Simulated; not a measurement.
# RaSi (CsCl type): from the first guess to the electronic structure, part 2 of 2

Aim: bring RaSi (CsCl type) to zero pressure, then compute its bands, density of states and charges. This structure was made by substitution into a known type, so it needn't be the compound's stable form.

DFT PBE, scalar-relativistic, plane waves, PAW. Earlier steps stand in the parts before.

### Step 10. Next volume: 35.031 Å³/atom

The input, input.yaml:

```yaml
crystal:
  lattice:
    - [4.1224972519, 0.0, 0.0]
    - [0.0, 4.1224972519, 0.0]
    - [0.0, 0.0, 4.1224972519]
  atoms:
    - { symbol: Ra, position: [0.0, 0.0, 0.0] }
    - { symbol: Si, position: [0.5, 0.5, 0.5] }
basis:
  ecutwfc: 600
  ecutrho_ratio: 5
kpoints:
  mp_grid: { grid: [8, 8, 8] }
hamiltonian:
  xc: pbe
scf:
  occupations: { method: gaussian, width: 0.05 }
output:
  forces: true
  stress: true
  eigenvalues: true
```

On the command line:

```console
> dft run input.yaml --threads 2 --pin off --max-ram 3072MiB --backend cpu --events-out ev --progress --plain --runs-dir out
```

Output, shortened:

```text
Warning: RAYON_NUM_THREADS=2 ignored (pool sized by the plan → 2); use --threads N
[...]
Pseudopotentials: kind: paw
Pseudopotential: Ra, paw, valence charge 20, recommended cutoff 540 eV (normal), Ra.paw
Pseudopotential: Si, paw, valence charge 4, recommended cutoff 420 eV (normal), Si.paw
Functional definition: PBE
[...]
Crystal: 2 atoms, lattice volume = 70.062 Å³
Basis set: ecut = 600 eV, 2325 PW (Γ), exchange–correlation on 80×80×80 points (8 copies of the dense FFT grid, shifted against one another)
Bands: 16, of which v1, the nominal top of the filled ones, is band 12 counted from 1 (11 counted from 0)
Symmetry: 48 space group operations
Space group: Pm-3m (ITA 221), of the structure as read, at distance tolerance 4.1e-5 Å
k-points: 35 of 512
[...]
SCF iter   1: F=—  HF=-15993.722740 eV  |F-HF|=—  |Δ(HF+E_count)|=         —  Δρ=1.14e-2  dr2=9.11e-2  ethr=3.10e-3  ⟨swp⟩=7.1  Hψ=3544  notcnv=0
[...]
SCF iter   6: F=-15993.732169 eV  HF=-15993.732169 eV  |F-HF|=1.91e-8  |Δ(HF+E_count)|=   8.13e-7  Δρ=9.08e-6  dr2=5.20e-8  ethr=4.17e-10  ⟨swp⟩=8.8  Hψ=3320  notcnv=0
[...]
SCF converged after 6 iterations
Free energy (F): -15993.732169 eV
[...]
E sigma→0 (E₀):  -15993.731129 eV
Entropy (-TS):   -0.002080 eV (-1.040 meV/atom)
Fermi energy:    9.013878 eV
[...]
--- Forces (eV/Å), atoms counted from 1 ---
  atom   1  Ra    -0.00000000     0.00000000     0.00000000
  atom   2  Si     0.00000000     0.00000000     0.00000000
[...]
--- Stress (GPa, compression-positive) ---
        0.000070       0.000000       0.000000
        0.000000       0.000070       0.000000
        0.000000       0.000000       0.000070
  P = ⅓ Tr σ = 0.0001 GPa (0.001 kbar)
--- Band table (eV; the first three rows and the last of 35) ---
  k-point 0: bands = ["-54.6620", "-54.6620", "-54.6541", "-54.6541", "-54.6541", "-20.7107", "-2.2154", "-2.2154", "-2.2154", "1.4372", "9.7319", "9.7319", "10.1722", "10.1722", "10.1722", "12.5709"]
[...]
```

Wall time 2.4 s (2 threads of an Arm CPU, shared host); peak memory 0.47 GiB.

In short: volume 35.031 Å³/atom, pressure 0.00 GPa, metallic.

### Step 11. Pressure against volume so far

| step | level | mesh | relaxed | volume (Å³/atom) | pressure (GPa) |
| --- | --- | --- | --- | --- | --- |
| 2 | PBE | 4×4×4 | nothing | 43.904 | -4.25 |
| 3 | PBE | 4×4×4 | nothing | 42.659 | -3.95 |
| 4 | PBE | 4×4×4 | nothing | 40.526 | -3.27 |
| 5 | PBE | 4×4×4 | nothing | 38.500 | -2.39 |
| 6 | PBE | 4×4×4 | nothing | 36.575 | -1.24 |
| 7 | PBE | 4×4×4 | nothing | 34.978 | 0.01 |
| 8 | PBE | 8×8×8 | nothing | 34.978 | 0.04 |
| 9 | PBE | 8×8×8 | nothing | 35.118 | -0.07 |
| 10 | PBE | 8×8×8 | nothing | 35.031 | 0.00 |

How the cell compares, before and after:

| cell as typed | before | after | change |
| --- | --- | --- | --- |
| a (Å) | 4.445 | 4.122 | -7.2 % |
| b (Å) | 4.445 | 4.122 | -7.2 % |
| c (Å) | 4.445 | 4.122 | -7.2 % |
| volume (Å³/atom) | 43.904 | 35.031 | -20.2 % |
| shortest distance (Å) | 3.849 | 3.570 | -7.2 % |
| space group | Pm-3m | Pm-3m | same |

### Step 12. Bands and density of states at the final cell

Edit input.yaml of step 10 so:

```diff
@@ -13,2 +13,7 @@
   mp_grid: { grid: [8, 8, 8] }
+  band_path:
+    path:
+      - [[0.0, 0.0, 0.0], [0.0, 0.5, 0.0], [0.5, 0.5, 0.0], [0.0, 0.0, 0.0], [0.5, 0.5, 0.5], [0.0, 0.5, 0.0]]
+      - [[0.5, 0.5, 0.5], [0.5, 0.5, 0.0]]
+    npoints: 14
 hamiltonian:
@@ -17,2 +22,3 @@
   occupations: { method: gaussian, width: 0.05 }
+  n_extra_bands: 11
 output:
@@ -21 +27,8 @@
   eigenvalues: true
+  populations: true
+  dos: { projected: true, de: 0.02, nscf_kmesh: { grid: [12, 12, 12] } }
+  bader: true
+  write_density: true
+  write_potential: true
+  elf: true
+  volumetric_format: npy
```

On the command line:

```console
> dft run input.yaml --threads 2 --pin off --max-ram 3072MiB --backend cpu --events-out ev --progress --plain --runs-dir out
```

Output:

```text
Warning: RAYON_NUM_THREADS=2 ignored (pool sized by the plan → 2); use --threads N
scf.n_extra_bands = 11 over 12 filled bands (N_el = 24.0): the run solves 23 bands
Engine: dft, aarch64-unknown-linux-gnu
Pseudopotentials: kind: paw
Pseudopotential: Ra, paw, valence charge 20, recommended cutoff 540 eV (normal), Ra.paw
Pseudopotential: Si, paw, valence charge 4, recommended cutoff 420 eV (normal), Si.paw
Functional definition: PBE
  parameter kappa = 0.804
  parameter beta = 0.06672455060314922
  exchange = pbe_x(kappa = kappa, mu = beta*pi^2/3)
  correlation = pbe_c(beta = beta)
Crystal: 2 atoms, lattice volume = 70.062 Å³
Basis set: ecut = 600 eV, 2325 PW (Γ), exchange–correlation on 80×80×80 points (8 copies of the dense FFT grid, shifted against one another)
Bands: 23, of which v1, the nominal top of the filled ones, is band 12 counted from 1 (11 counted from 0)
Symmetry: 48 space group operations
Space group: Pm-3m (ITA 221), of the structure as read, at distance tolerance 4.1e-5 Å
k-points: 35 of 512
Non-local potential: Ra, projectors of the file, l = 0: 3, l = 1: 3, l = 2: 3, l = 3: 3
Non-local potential: Si, projectors of the file, l = 0: 2, l = 1: 2, l = 2: 2
PAW form: soft (Blöchl's): semilocal exchange-correlation on the pseudo side does not see the compensation charge
PAW one-centre angular grid: Ra, 590 points (default); XC on 64 Gauss nodes
PAW one-centre angular grid: Si, 110 points (default); XC on 64 Gauss nodes
Initial density: superposition of atomic densities (chi_scale 0.1, normalization cell, long waves kept (reshape's long-wave potential 0.00 eV rms))
Initial wavefunctions: pseudopotential atomic-orbital guess
Functional: x = pbe(κ = 0.804, μ = 0.2195149727645171), c = pbe(β = 0.06672455060314922)
SCF iter   1: F=—  HF=-15993.722827 eV  |F-HF|=—  |Δ(HF+E_count)|=         —  Δρ=1.14e-2  dr2=9.04e-2  ethr=3.10e-3  ⟨swp⟩=7.1  Hψ=5057  notcnv=0  defer=35
preconditioner: auto → Resta (q_TF=auto, 2.282 Å⁻¹)  ε∞=2.4  [insulator: Δε(μ)=0.085 eV  Ē_g=12.846 eV  σ=0.050 eV  W_gap=0.70  n_scr=18 (ndim 8)  ℏωp=15.4 eV  f_vac=0.000  D(μ)=1.65/eV (n_scr^D=6)  ε∞_Penn≈2.4]
SCF iter   2: F=—  HF=-15993.723574 eV  |F-HF|=—  |Δ(HF+E_count)|=   7.46e-4  Δρ=6.41e-3  dr2=2.80e-2  ethr=3.77e-4  ⟨swp⟩=2.0  Hψ=1281  notcnv=0  defer=165
SCF iter   3: F=—  HF=-15993.731689 eV  |F-HF|=—  |Δ(HF+E_count)|=   8.11e-3  Δρ=8.93e-4  dr2=8.86e-4  ethr=1.16e-4  ⟨swp⟩=2.0  Hψ=937  notcnv=0  defer=174
SCF iter   4: F=—  HF=-15993.732165 eV  |F-HF|=—  |Δ(HF+E_count)|=   4.76e-4  Δρ=9.55e-5  dr2=8.60e-6  ethr=3.69e-6  ⟨swp⟩=2.0  Hψ=829  notcnv=0  defer=174
SCF iter   5: F=—  HF=-15993.732169 eV  |F-HF|=—  |Δ(HF+E_count)|=   3.98e-6  Δρ=2.39e-5  dr2=6.20e-7  ethr=3.58e-8  ⟨swp⟩=2.0  Hψ=871  notcnv=0  defer=174
SCF iter   6: F=-15993.732169 eV  HF=-15993.732169 eV  |F-HF|=1.41e-9  |Δ(HF+E_count)|=   1.26e-7  Δρ=6.93e-6  dr2=1.64e-8  ethr=4.17e-10  ⟨swp⟩=16.4  Hψ=7166  notcnv=0
SCF 1 converged in 6 iterations: F = -15993.732169 eV  dr2 = 1.64e-8
NSCF: frozen V_eff on 86 k-points
NSCF: frozen V_eff on 84 k-points
SCF converged after 6 iterations
Free energy (F): -15993.732169 eV
Harris-Foulkes:  -15993.732169 eV  (|F-HF|=1.41e-9)
Internal energy: -15993.730088 eV  (E = F + TS)
E sigma→0 (E₀):  -15993.731129 eV
Entropy (-TS):   -0.002081 eV (-1.040 meV/atom)
Fermi energy:    9.013931 eV
--- Per-component energies (eV) ---
  E_band       = -566.544891
  E_kinetic    = 362.222301
  E_local      = -3201.601539  (includes V_loc(G=0)·N_el)
  E_nonlocal   = 511.329666
  E_hartree    = 1212.546205
  E_xc         = -652.303602
  E_vxc        = -239.788882  (∫ρ·V_xc dr)
  E_paw        = -11940.446587  (= ΣΔE_a)
  E_vpaw       = -423.793202  (= ΣTr[D̂ρ^β])
  E_aug_tail   = 0.000231  (compensation charges beyond the density's cutoff)
  E_ewald      = -2285.476764
  E_smearing   = -0.002081  (= −TS)
  E_closure    = 0.000000  (closes the sum)
  Σ components = -15993.732169   (vs F -15993.732169, Δ=0.00e0)
--- Forces (eV/Å), atoms counted from 1 ---
  atom   1  Ra     0.00000000     0.00000000    -0.00000000
  atom   2  Si     0.00000000     0.00000000     0.00000000
  max |Σ_I F_I| component: 6.41e-31 eV/Å
--- Stress (GPa, compression-positive) ---
        0.000144      -0.000000       0.000000
       -0.000000       0.000144       0.000000
        0.000000       0.000000       0.000144
  P = ⅓ Tr σ = 0.0001 GPa (0.001 kbar)
--- Band table (eV; the first three rows and the last of 35) ---
  k-point 0: bands = ["-54.6623", "-54.6623", "-54.6544", "-54.6544", "-54.6544", "-20.7109", "-2.2156", "-2.2156", "-2.2156", "1.4373", "9.7319", "9.7319", "10.1723", "10.1723", "10.1723", "12.5710", "14.8394", "14.8394", "14.8394", "16.5509", "16.5509", "16.5509", "17.9450"]
  k-point 1: bands = ["-54.6623", "-54.6622", "-54.6544", "-54.6544", "-54.6544", "-20.7053", "-2.4044", "-2.2000", "-2.2000", "1.6592", "8.9491", "9.8399", "10.0429", "10.0429", "10.6184", "13.3344", "14.7322", "14.7322", "14.9258", "15.6500", "16.9909", "16.9909", "18.1033"]
  k-point 2: bands = ["-54.6623", "-54.6621", "-54.6545", "-54.6545", "-54.6544", "-20.6917", "-2.7978", "-2.1618", "-2.1618", "2.1810", "7.6852", "9.7382", "9.7382", "10.1509", "11.8018", "14.3803", "14.5488", "14.7597", "14.7597", "15.1762", "17.5883", "17.5883", "17.6218"]
  k-point 34: bands = ["-54.6617", "-54.6617", "-54.6545", "-54.6545", "-54.6545", "-20.5993", "-2.7982", "-2.7982", "-2.7982", "3.2476", "6.8078", "6.8078", "6.8078", "14.7769", "14.7769", "14.7769", "17.4373", "17.4373", "17.4373", "17.9199", "17.9199", "17.9659", "17.9659"]
--- Löwdin populations: 2 sites ---
  site symbol       q [e]
     0     Ra     18.4363
     1     Si      5.2324
  spilling = 0.013807 (of n_electrons = 24.000000)
--- Bader charges: 2 sites ---
  site symbol  charge [e]  shift [e]
     0     Ra      1.1312     0.0000
     1     Si     -1.1312     0.0000
  estimated error of the sums over rays = 1.6e-4 e
```

Wall time 14 s (2 threads of an Arm CPU, shared host); peak memory 0.49 GiB.

Result: volume 35.031 Å³/atom, pressure 0.00 GPa, a metal on this mesh.

Levels next to the Fermi level at the named points, in eV from the Fermi level:

| point | filled | empty |
| --- | --- | --- |
| Γ | -7.58 | 0.72 0.72 1.16 |
| X | -5.97 -2.85 | 0.32 0.32 1.87 |
| M | -6.57 -0.56 -0.56 | 0.90 1.35 3.46 |
| R | -2.21 -2.21 -2.21 | 5.76 5.76 5.76 |

Where fewer filled levels are listed, no further ones lie within 9 eV under the Fermi level in the band file.

Bands that cross the Fermi level on the path (counted from 0), with the number of crossings: 10: 3, 11: 4, 12: 3.

The density of states, summed over windows 1 eV wide (Fermi level at zero):

| from | to | total | Si 3p | Si 3s | Ra 7s |
| --- | --- | --- | --- | --- | --- |
| -7 | -6 | 1.86 | 0.02 | 1.56 | 0.14 |
| -6 | -5 | 0.08 | 0.00 | 0.08 | 0.00 |
| -5 | -4 | 0.00 | 0.00 | 0.00 | 0.00 |
| -4 | -3 | 0.00 | 0.00 | 0.00 | 0.00 |
| -3 | -2 | 0.24 | 0.16 | 0.01 | 0.06 |
| -2 | -1 | 2.02 | 1.58 | 0.05 | 0.18 |
| -1 | 0 | 1.67 | 1.40 | 0.03 | 0.03 |
| 0 | 1 | 2.01 | 1.69 | 0.02 | 0.03 |
| 1 | 2 | 0.61 | 0.14 | 0.00 | 0.09 |
| 2 | 3 | 1.41 | 0.09 | 0.00 | 0.21 |
| 3 | 4 | 1.67 | 0.04 | 0.01 | 0.15 |
| 4 | 5 | 2.76 | 0.12 | 0.06 | 0.18 |
| 5 | 6 | 2.34 | 0.12 | 0.02 | 0.12 |

Density in a lattice plane of the grid's cell (edges 4.12 and 4.12 Å, at 0.000 of the third edge), which holds Ra.

Ten even steps from '0' (0.03 e/Å³) to '9' (40.34 e/Å³):
```
212100000000000000000121
221000000000000000000012
110000000000000000000001
000000000000000000000000
000000000000000000000000
000000000000000000000000
000000000000000000000000
000000000000000000000000
000000000000000000000000
000000000000000000000000
000000000000000000000000
000000000000000000000000
000000000000000000000000
000000000000000000000000
000000000000000000000000
000000000000000000000000
110000000000000000000001
221000000000000000000012
212100000000000000000121
932100000000000000000123
```
Columns run along the first of these edges and rows up along the second, over one cell in 24 and 20 even steps from the bottom left corner. Atoms in the plane (fractional): Ra at (0.00, 0.00).

ELF in the same plane.

Values, 12 rows by 12 columns:
```
0.05 0.23 0.62 0.70 0.39 0.07 0.03 0.07 0.39 0.70 0.62 0.23
0.53 0.62 0.70 0.59 0.21 0.07 0.06 0.07 0.21 0.59 0.70 0.62
0.71 0.70 0.59 0.31 0.10 0.11 0.14 0.11 0.10 0.31 0.59 0.70
0.47 0.39 0.21 0.10 0.12 0.21 0.26 0.21 0.12 0.10 0.21 0.39
0.08 0.07 0.07 0.11 0.21 0.32 0.36 0.32 0.21 0.11 0.07 0.07
0.02 0.03 0.06 0.14 0.26 0.36 0.39 0.36 0.26 0.14 0.06 0.03
0.08 0.07 0.07 0.11 0.21 0.32 0.36 0.32 0.21 0.11 0.07 0.07
0.47 0.39 0.21 0.10 0.12 0.21 0.26 0.21 0.12 0.10 0.21 0.39
0.71 0.70 0.59 0.31 0.10 0.11 0.14 0.11 0.10 0.31 0.59 0.70
0.53 0.62 0.70 0.59 0.21 0.07 0.06 0.07 0.21 0.59 0.70 0.62
0.05 0.23 0.62 0.70 0.39 0.07 0.03 0.07 0.39 0.70 0.62 0.23
0.00 0.05 0.53 0.71 0.47 0.08 0.02 0.08 0.47 0.71 0.53 0.05
```
Columns run along the first of these edges and rows up along the second, over one cell in 12 and 12 even steps from the bottom left corner. Atoms in the plane (fractional): Ra at (0.00, 0.00).

Both are smooth fields of the valence electrons: close to the nuclei they are not physical.

The highest ELF values outside the cores: 0.83 in the shell around Si, 1.1 Å from Si.

ELF in the plane through atom 1 (Ra) and two of its nearest Si neighbours, 7.2 Å on a side, that atom in the middle and its first bond to the right.

Values, 10 rows by 13 columns:
```
0.62 0.15 0.74 0.67 0.53 0.65 0.75 0.16 0.61 0.46 0.01 0.52 0.56
0.52 0.15 0.71 0.79 0.60 0.77 0.72 0.14 0.50 0.68 0.36 0.68 0.45
0.12 0.25 0.45 0.65 0.67 0.47 0.20 0.07 0.05 0.30 0.41 0.23 0.13
0.77 0.75 0.53 0.21 0.11 0.43 0.62 0.49 0.10 0.09 0.37 0.66 0.78
0.48 0.71 0.75 0.16 0.54 0.58 0.11 0.58 0.55 0.16 0.75 0.71 0.49
0.49 0.71 0.75 0.16 0.55 0.58 0.11 0.58 0.54 0.16 0.75 0.71 0.48
0.78 0.66 0.37 0.09 0.10 0.49 0.62 0.43 0.11 0.21 0.53 0.75 0.77
0.13 0.23 0.41 0.30 0.05 0.07 0.20 0.47 0.67 0.65 0.45 0.25 0.12
0.45 0.68 0.36 0.68 0.50 0.14 0.72 0.77 0.60 0.79 0.71 0.15 0.52
0.56 0.52 0.01 0.46 0.61 0.16 0.75 0.65 0.53 0.67 0.74 0.15 0.62
```
Atoms in the plane (Å from the middle): Si (3.6, 0.0), Si (-1.2, 3.4), Ra (2.4, 3.4), Si (1.2, -3.4), Si (-3.6, 0.0), Ra (0.0, 0.0), Ra (-2.4, -3.4).

### Step 13. Summary of results

The summary covers parts 1 to 2. Changes of volume or cell count from the first structure of part 1.

| quantity | value |
| --- | --- |
| space group | Pm-3m (No. 221) |
| conventional cell | a = 4.122 Å, b = 4.122 Å, c = 4.122 Å, α = 90.00°, β = 90.00°, γ = 90.00° |
| volume | 35.031 Å³/atom |
| pressure | 0.00 GPa |
| gap | none (metal) |
| states at the Fermi level | 1.7 per eV per cell |
| Bader charges | Ra +1.13; Si -1.13 e |
| highest ELF outside the cores | 0.83, about 1.1 Å from Si |

What this shows: Over the 9 runs shown the cell moved from 43.90 to 35.03 Å³/atom, a change of -20.2 %, where the pressure is zero within 0.01 GPa. It comes out metallic; the largest share of the states at the Fermi level is Si 3p (94 % of the projected weight). The Bader partition leaves Ra most positive, at +1.13 e. Spin–orbit coupling is left out, though the cell holds Ra; in elements this heavy it can shift levels and gaps by tenths of an eV.
